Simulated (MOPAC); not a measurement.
**A workflow on C6H18CoI2P2 (CoI2(PMe3)2)**

Wanted: a structure relaxation (doublet C6H18CoI2P2, PM7-), then the harmonic vibrations (doublet C6H18CoI2P2, PM7-), then the charge distribution (doublet C6H18CoI2P2, PM7-), then a single-point energy (quartet C6H18CoI2P2, PM7-), then a structure relaxation (quartet C6H18CoI2P2, PM7-) of C6H18CoI2P2. 

Program for the calculation: MOPAC 23.2.5.

10 further runs of the same task are left out: 4 that didn't finish, 6 set aside as unsound or not needed.

## 1. Starting point

C6H18CoI2P2: 29 atoms, total charge 0, spin state doublet. SMILES: `C[P](C)(C)->[Co]([I])([I])<-[P](C)(C)C`. All atoms were displaced at random from a relaxed shape. The run starts from this shape.

Some bond lengths: Co1–I2 2.426 Å, Co1–I3 2.494 Å, Co1–P4 2.261 Å, P4–C5 1.846 Å, P4–C6 1.739 Å, P4–C7 1.761 Å, Co1–P17 2.251 Å, P17–C18 1.862 Å, P17–C19 1.797 Å, P17–C20 1.891 Å, C5–H8 1.096 Å, C5–H9 1.038 Å, C5–H10 1.038 Å, C6–H11 1.087 Å, C6–H12 1.236 Å, C6–H13 1.104 Å. Some angles: I2–Co1–I3 141.1°, I2–Co1–P4 92.9°, I2–Co1–P17 95.9°, I3–Co1–P4 89.3°, I3–Co1–P17 90.5°, P4–Co1–P17 166.2°, Co1–P4–C5 120.0°, Co1–P4–C6 114.6°, Co1–P4–C7 118.2°, C5–P4–C6 99.1°.

## 2. A structure relaxation at PM7- (COSMO water) (run 1)

The input, run.mop:

```
PM7- GNORM=0.5 CYCLES=300 EPS=78.4 EF AUX(PRECISION=6) THREADS=1
C6H18CoI2P2
C[P](C)(C)->[Co]([I])([I])<-[P](C)(C)C
Co     0.185318 1    -0.022107 1     0.175873 1
I     -0.185953 1    -0.003444 1     2.573304 1
I      2.027561 1     0.040047 1    -1.503720 1
P      0.000950 1     2.225595 1     0.013458 1
C      0.099232 1     3.042893 1    -1.638876 1
C     -1.524571 1     2.865881 1     0.548155 1
C      1.168841 1     3.221845 1     0.875454 1
H     -0.060609 1     4.125360 1    -1.570224 1
H     -0.606971 1     2.552984 1    -2.220010 1
H      1.026586 1     2.982542 1    -2.102049 1
H     -2.453129 1     2.515250 1     0.104142 1
H     -1.705040 1     2.644160 1     1.750203 1
H     -1.534579 1     3.968555 1     0.502898 1
H      1.242947 1     2.953369 1     2.020479 1
H      2.192338 1     2.898407 1     0.610112 1
H      1.077695 1     4.128159 1     0.826297 1
P      0.011658 1    -2.252806 1    -0.068415 1
C     -1.390099 1    -2.960775 1     0.931340 1
C     -0.316419 1    -2.946417 1    -1.693182 1
C      1.508219 1    -3.202787 1     0.588811 1
H     -1.539754 1    -4.154678 1     0.490206 1
H     -2.342220 1    -2.573184 1     0.656914 1
H     -1.230682 1    -2.791252 1     1.928632 1
H     -1.145795 1    -2.592385 1    -2.121264 1
H      0.557969 1    -2.680116 1    -2.291338 1
H     -0.436254 1    -4.011993 1    -1.624679 1
H      2.182946 1    -2.885423 1     0.002665 1
H      1.578079 1    -2.858330 1     1.688375 1
H      1.214218 1    -4.187076 1     0.469066 1
```

Started as:

```console
$ mopac run.mop
```

run.out:

```text
MOPAC v23.2.5
PM7- CALCULATION RESULTS
[...]
 *  GNORM      - EXIT WHEN GRADIENT NORM DROPS BELOW 0.500
[...]
           Empirical Formula: C6 H18 Co I2 P2  =    29 atoms
      MOLECULAR POINT GROUP   :   C1
[...]
 CYCLE:     1 TIME:   0.430 TIME LEFT:  2.00D  GRAD.:   386.171 HEAT: -245.7061
[...]
 CYCLE:   100 TIME:   0.457 TIME LEFT:  2.00D  GRAD.:     1.038 HEAT: -337.9117
[...]
     SCF FIELD WAS ACHIEVED
[...]
          FINAL HEAT OF FORMATION =       -337.91338 KCAL/MOL =   -1413.82960 KJ/MOL
          VAN DER WAALS AREA      =        270.86 SQUARE ANGSTROMS
          DIELECTRIC ENERGY       =         -0.88835 EV
          COSMO AREA              =        270.86 SQUARE ANGSTROMS
          COSMO VOLUME            =        334.59 CUBIC ANGSTROMS
          GRADIENT NORM           =          1.07101          =       0.19888 PER ATOM
          IONIZATION POTENTIAL    =          8.188965 EV
          ALPHA SOMO LUMO (EV)    =         -8.393  0.862
          BETA  SOMO LUMO (EV)    =         -8.189  0.610
          NO. OF ALPHA ELECTRONS  =         38
          NO. OF BETA  ELECTRONS  =         37
          MOLECULAR WEIGHT        =        464.8979         POINT GROUP:  C1
[...]
              NET ATOMIC CHARGES AND DIPOLE CONTRIBUTIONS
  ATOM NO.   TYPE          CHARGE      No. of ELECS.   s-Pop       p-Pop       d-Pop
    1         Co           0.570399        8.4296     0.87982     0.23441     7.31537
    2          I          -0.568055        7.5681     1.91322     5.64732     0.00752
    3          I          -0.570901        7.5709     1.91369     5.64986     0.00736
    4          P          -0.283019        5.2830     1.66893     3.46794     0.14615
    5          C          -0.429202        4.4292     1.02268     3.40652
    6          C          -0.428371        4.4284     1.02379     3.40458
    7          C          -0.419614        4.4196     1.02350     3.39612
    8          H           0.204617        0.7954     0.79538
    9          H           0.204473        0.7955     0.79553
   10          H           0.201930        0.7981     0.79807
   11          H           0.203215        0.7968     0.79678
   12          H           0.203185        0.7968     0.79681
[...]
 DIPOLE           X         Y         Z       TOTAL
 POINT-CHG.    -1.852     0.030    -0.754     1.999
 HYBRID        -0.131    -0.001    -0.089     0.158
 SUM           -1.982     0.028    -0.843     2.154
[...]
                    (S**2)  =    0.751331
[...]
 * JOB ENDED NORMALLY *
[...]
```

Wall time 9.6 s (1 thread of Arm Neoverse N1, shared host).

Steps, from the record of the run:

```csv
step,energy from the first frame kept (eV),largest force (eV/Å)
0,0.0000,6.6088
4,-3.4484,2.0878
8,-3.6625,1.3978
12,-3.7698,0.3673
16,-3.7921,0.1331
20,-3.8090,0.1591
24,-3.8228,0.0947
28,-3.8372,0.0477
32,-3.8784,0.0886
36,-3.9083,0.1209
40,-3.9176,0.1149
44,-3.9225,0.1125
48,-3.9252,0.1142
52,-3.9284,0.1122
56,-3.9333,0.1024
60,-3.9418,0.0941
64,-3.9642,0.2759
68,-3.9692,0.0323
72,-3.9785,0.0830
76,-3.9821,0.0349
80,-3.9843,0.0286
84,-3.9872,0.0179
88,-3.9916,0.0530
92,-3.9958,0.0497
96,-3.9984,0.0197
99,-3.9984,0.0191
```

After the run. Some bond lengths: Co1–I2 2.601 Å, Co1–I3 2.600 Å, Co1–P4 2.272 Å, P4–C5 1.871 Å, P4–C6 1.874 Å, P4–C7 1.866 Å, Co1–P17 2.272 Å, P17–C18 1.871 Å, P17–C19 1.873 Å, P17–C20 1.866 Å, C5–H8 1.117 Å, C5–H9 1.117 Å, C5–H10 1.114 Å, C6–H11 1.117 Å, C6–H12 1.114 Å, C6–H13 1.116 Å. Some angles: I2–Co1–I3 166.4°, I2–Co1–P4 89.4°, I2–Co1–P17 90.7°, I3–Co1–P4 91.4°, I3–Co1–P17 89.9°, P4–Co1–P17 174.2°, Co1–P4–C5 118.4°, Co1–P4–C6 114.2°, Co1–P4–C7 112.6°, C5–P4–C6 100.9°.

## 3. Vibrational wavenumbers at PM7- (COSMO water) (run 2)

The input, input.mop:

```
PM7- THERMO(200,400,100) FORCE EPS=78.4 ISOTOPE UHF AUX(PRECISION=9) THREADS=1
CoI2(PMe3)2

Co     0.240217 1     0.002424 1     0.123230 1
I     -0.702694 1     0.019692 1     2.547765 1
I      1.727522 1    -0.024284 1    -2.008980 1
P      0.142205 1     2.272252 1     0.092866 1
C      0.301624 1     3.148422 1    -1.552230 1
C     -1.477880 1     2.979726 1     0.714973 1
C      1.454486 1     3.062468 1     1.158608 1
H      0.056036 1     4.234849 1    -1.471874 1
H     -0.390297 1     2.722221 1    -2.318932 1
H      1.329711 1     3.101057 1    -1.978631 1
H     -2.356622 1     2.408603 1     0.329357 1
H     -1.558511 1     2.982065 1     1.826063 1
H     -1.619115 1     4.040864 1     0.398891 1
H      1.409423 1     2.713919 1     2.218780 1
H      2.485671 1     2.826555 1     0.796162 1
H      1.365631 1     4.175057 1     1.182654 1
P      0.127131 1    -2.266175 1     0.066353 1
C     -1.245606 1    -3.101737 1     1.024425 1
C     -0.109589 1    -3.025785 1    -1.629092 1
C      1.686768 1    -3.035031 1     0.743764 1
H     -1.331612 1    -4.185265 1     0.768165 1
H     -2.242385 1    -2.643705 1     0.815613 1
H     -1.096339 1    -3.064008 1     2.128219 1
H     -0.836467 1    -2.445232 1    -2.247559 1
H      0.834917 1    -3.090209 1    -2.216688 1
H     -0.503607 1    -4.068722 1    -1.571633 1
H      2.594584 1    -2.731783 1     0.168051 1
H      1.870332 1    -2.726938 1     1.803614 1
H      1.653375 1    -4.150462 1     0.731554 1
```

Started as:

```console
$ mopac input.mop
```

input.out:

```text
MOPAC v23.2.5
PM7- CALCULATION RESULTS
[...]
           Empirical Formula: C6 H18 Co I2 P2  =    29 atoms
      MOLECULAR POINT GROUP   :   C1
[...]
 DIPOLE           X         Y         Z       TOTAL
 POINT-CHG.    -0.029    -1.993    -0.003     1.993
 HYBRID        -0.031    -0.156    -0.003     0.159
 SUM           -0.059    -2.149    -0.006     2.150
          GRADIENT NORM =   1.26251
[...]
           GRADIENT NORM SHOULD BE LESS THAN ABOUT 1.1 FOR THERMO
[...]
          ZERO POINT ENERGY     132.116 KCAL/MOL
[...]
 FREQUENCY            10.23         P  4 -- C  5         +11.3% (999.0%)      0.4%
[...]
 FREQUENCY            24.47         P 17 -- C 18          +7.8% (999.0%)      4.0%
[...]
 FREQUENCY          2727.37         C  5 -- H 10         +17.2% ( 39.6%)     96.6%
[...]
 FREQUENCY          2727.84         C 18 -- H 23         +19.1% ( 41.8%)     96.3%
[...]
 FREQUENCY          2732.72         C  6 -- H 12          +9.7% ( 29.7%)     95.8%
[...]
 FREQUENCY          2733.62         C 18 -- H 23         +11.1% ( 31.7%)     95.9%
[...]
   TEMP. (K)   PARTITION FUNCTION   H.O.F.    ENTHALPY  HEAT CAPACITY ENTROPY
                                   KCAL/MOL   CAL/MOLE    CAL/K/MOL  CAL/K/MOL
 298.00  VIB.     0.7748D+08                 10226.5061    60.5967    70.4157
         ROT.     0.6954D+07                   888.2803     2.9808    34.2888
         INT.     0.5388D+15                 11114.7864    63.5775   104.7045
         TRA.     0.9691D+28                  1480.4672     4.9680    44.2962
         TOT.                     -338.321   12595.2536    68.5455   149.0008
 200.00  VIB.     0.2084D+06                  5006.1595    45.8629    49.3681
         ROT.     0.3823D+07                   596.1613     2.9808    33.1001
[...]
           FORCE CONSTANT IN CARTESIAN COORDINATES (Millidynes/A)
    ATOM   CHEMICAL       X               Y               Z
   NUMBER   SYMBOL  FORCE CONSTANT  FORCE CONSTANT  FORCE CONSTANT
      1      Co        5.515581        1.912659        8.669400
      2       I        2.856750        0.109964        0.805469
      3       I        2.709698        0.240021        0.801827
      4       P        4.823481        4.473036        7.098438
      5       C        4.979499        5.729623        5.457771
      6       C        5.380788        5.124043        5.582736
      7       C        5.680864        4.837401        5.470629
      8       H        0.757315        0.649966        3.712276
      9       H        1.270715        2.781291        1.070318
     10       H        2.287825        2.252678        0.611691
[...]
 * JOB ENDED NORMALLY *
[...]
```

Wall time 18 s (1 thread of Arm Neoverse N1, shared host).

[end of part 1 of 2]
